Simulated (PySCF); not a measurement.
# C3H7B (SMILES C=CBC) at MP2/ANO-RCC-VDZP (sfX2C)

Aim: the vertical ionisation energy of C3H7B at MP2/ANO-RCC-VDZP (sfX2C), from 2 runs. The job is set up through a Python script.

Program for the calculation: PySCF 2.14.0.

## (1) Starting point

C3H7B has 11 atoms, charge 0, and is taken as a singlet. As SMILES, `C=CBC`. The shape is that of a PBE0-D4/def2-TZVP optimisation. This is one conformer, not always the lowest.

Bond lengths: C1–C2 1.337 Å, C2–B3 1.544 Å, B3–C4 1.560 Å, C1–H5 1.087 Å, C1–H6 1.087 Å, C2–H7 1.091 Å, B3–H8 1.203 Å, C4–H9 1.098 Å, C4–H10 1.090 Å, C4–H11 1.098 Å. Some angles: C1–C2–B3 121.1°, C2–B3–C4 121.9°, C1–C2–H7 117.6°, B3–C2–H7 121.2°, C2–C1–H5 123.0°, C2–C1–H6 120.6°, C2–B3–H8 116.7°, C4–B3–H8 121.5°, B3–C4–H9 109.7°, B3–C4–H10 115.5°.

## (2) A single-point energy at MP2/ANO-RCC-VDZP (sfX2C)

Input file job.py:

```python
# C=CBC
from pyscf import gto, scf, mp

mol = gto.Mole()
mol.atom = [
    ('C', (-1.811200, 0.396800, 0.970100)),
    ('C', (-0.942800, -0.124700, 0.097600)),
    ('B', (0.556800, 0.239600, 0.148600)),
    ('C', (1.587000, -0.368900, -0.853000)),
    ('H', (-2.871700, 0.158400, 0.964800)),
    ('H', (-1.475800, 1.092700, 1.734300)),
    ('H', (-1.331100, -0.818800, -0.648500)),
    ('H', (0.894500, 1.017600, 1.001800)),
    ('H', (1.279900, -0.144300, -1.882900)),
    ('H', (2.618100, -0.040700, -0.722200)),
    ('H', (1.561700, -1.464800, -0.790200)),
]
mol.basis = 'ano-rcc-vdzp'
mol.spin = 0
mol.max_memory = 1860
mol.verbose = 3
mol.build()

mf = scf.RHF(mol)
mf = mf.x2c()
mf.conv_tol = 1e-10
mf.kernel()
if not mf.converged:
    mf = mf.newton().run(mf.mo_coeff, mf.mo_occ)

pt = mp.MP2(mf, frozen=4).run()
energy = pt.e_tot
print('E = %.10f Eh' % energy)
```

The run is started by

```bash
OMP_NUM_THREADS=1 python job.py
```

The program printed:

```text
converged SCF energy = -142.439963663569
E(RMP2) = -142.948702416067  E_corr = -0.508738752498297
E(SCS-RMP2) = -142.951022614787  E_corr = -0.511058951218418
E = -142.9487024161 Eh
```

Wall time 24 s (1 thread of Arm Neoverse V1, shared host); peak memory 0.25 GiB.

## (3) The doublet cation, same level

Input file calc.py:

```python
from pyscf import gto, mp

mol = gto.M(
    atom='''
C     -3.422672     0.749843     1.833223
C     -1.781634    -0.235649     0.184437
B      1.052200     0.452778     0.280813
C      2.998995    -0.697120    -1.611936
H     -5.426727     0.299333     1.823208
H     -2.788858     2.064904     3.277352
H     -2.515414    -1.547308    -1.225487
H      1.690360     1.922985     1.893128
H      2.418660    -0.272687    -3.558165
H      4.947492    -0.076912    -1.364760
H      2.951185    -2.768071    -1.493262
''',
    unit='bohr',
    spin=1,
    basis='ano-rcc-vdzp',
    verbose=3,
    max_memory=1860,
    charge=1,
)

mf = mol.UHF()
mf = mf.x2c()
mf.conv_tol = 1e-10
mf.kernel()
if not mf.converged:
    mf = mf.newton().run(mf.mo_coeff, mf.mo_occ)

pt = mp.MP2(mf, frozen=4).run()
energy = pt.e_tot
print('E(%s) = %.9f' % ('MP2', energy))
```

The run is started by

```bash
OMP_NUM_THREADS=1 python calc.py
```

The program printed:

```text
converged SCF energy = -142.111100770179  <S^2> = 0.75435122  2S+1 = 2.0043465
E(UMP2) = -142.558669912908  E_corr = -0.447569142729645
E(SCS-UMP2) = -142.564464341473  E_corr = -0.453363571294139
E(MP2) = -142.558669913
```

Run time: 26 s. Hardware: 1 thread of Arm Neoverse V1, shared host; peak memory 0.26 GiB.

## (4) Results

At MP2/ANO-RCC-VDZP (sfX2C), 4 core orbitals frozen:

```
                                                                  quantity          value
                                               singlet C3H7B: total energy  -142.94870 Eh
                       singlet C3H7B: dipole moment (Hartree–Fock density)         0.72 D
                        singlet C3H7B: HOMO energy (Hartree–Fock orbitals)      -10.38 eV
                        singlet C3H7B: LUMO energy (Hartree–Fock orbitals)        2.46 eV
                      singlet C3H7B: HOMO–LUMO gap (Hartree–Fock orbitals)       12.84 eV
                singlet C3H7B: correlation energy (4 core orbitals frozen)     -508.7 mEh
                                              doublet cation: total energy  -142.55867 Eh
doublet cation: HOMO energy (Hartree–Fock orbitals) (highest over α and β)      -17.55 eV
 doublet cation: LUMO energy (Hartree–Fock orbitals) (lowest over α and β)       -7.69 eV
               doublet cation: correlation energy (4 core orbitals frozen)     -447.6 mEh
                         doublet cation: ⟨S²⟩ of the reference determinant          0.754
                        vertical ionisation energy (to the doublet cation)      10.613 eV
```

The vertical ionisation energy comes to 10.61 eV (245 kcal/mol).
